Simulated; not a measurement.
# SrPb: the cost of one run

Program: an electronic-structure code. Level of theory: DFT PBE, scalar-relativistic, plane waves, PAW. These are calculated values, not measurements.

1 further run of the same task is left out (set aside as unsound or not needed).

### Step 1. The starting structure

Symmetry: Cmcm, No. 63, orthorhombic system. The conventional cell has a = 5.018 Å, b = 12.230 Å, c = 4.648 Å, α = 90.00°, β = 90.00°, γ = 90.00°. Sr (site symmetry m2m) is surrounded by 7 Pb at 3.48 to 3.59 Å and 2 Sr at 3.98 Å. Pb (site symmetry m2m) has 2 Pb at 3.01 Å as nearest neighbours.

Structure file:

```cif
data_structure
_symmetry_space_group_name_H-M 'Cmcm'
_symmetry_Int_Tables_number 63
_cell_length_a 5.0180
_cell_length_b 12.2300
_cell_length_c 4.6480
_cell_angle_alpha 90.000
_cell_angle_beta 90.000
_cell_angle_gamma 90.000
_cell_volume 285.25
loop_
_atom_site_label
_atom_site_type_symbol
_atom_site_symmetry_multiplicity
_atom_site_Wyckoff_symbol
_atom_site_fract_x
_atom_site_fract_y
_atom_site_fract_z
_atom_site_occupancy
Sr1 Sr 4 c 0.00000 0.13200 0.25000 1
Pb1 Pb 4 c 0.00000 0.42200 0.25000 1
```

The structure comes from the Crystallography Open Database.

### Step 2. A change within the space group

What differs from the listed cell: strain xx, yy, zz, yz, xz, xy = +1.2, +0.1, -0.8, +0.0, +0.0, +0.0 %; atoms moved by 0.03 Å root mean square, at most 0.04 Å.

input.yaml

```yaml
crystal:
  lattice:
    - [2.53848075, -6.1219711, 0.0]
    - [2.53848075, 6.1219711, 0.0]
    - [0.0, 0.0, 4.61248928]
  atoms:
    - { symbol: Sr, position: [0.8710987812, 0.1289012188, 0.75] }
    - { symbol: Sr, position: [0.1289012188, 0.8710987812, 0.25] }
    - { symbol: Pb, position: [0.5764405704, 0.4235594296, 0.75] }
    - { symbol: Pb, position: [0.4235594296, 0.5764405704, 0.25] }
basis:
  ecutwfc: 420
kpoints:
  mp_grid: { grid: [10, 10, 10] }
hamiltonian:
  xc: pbe
scf:
  occupations: { method: gaussian, width: 0.1 }
output:
  forces: true
  stress: true
  eigenvalues: true
```

Run with:

```bash
$ dft run input.yaml --threads 1 --pin off --max-ram 1331MiB --backend cpu --events-out ev --progress --plain --runs-dir out
```

**Question.** How long does this run take on 1 thread of an x86-64 CPU, shared host, and how much memory does it need?

About 20 s, with a peak of 0.8 GiB.
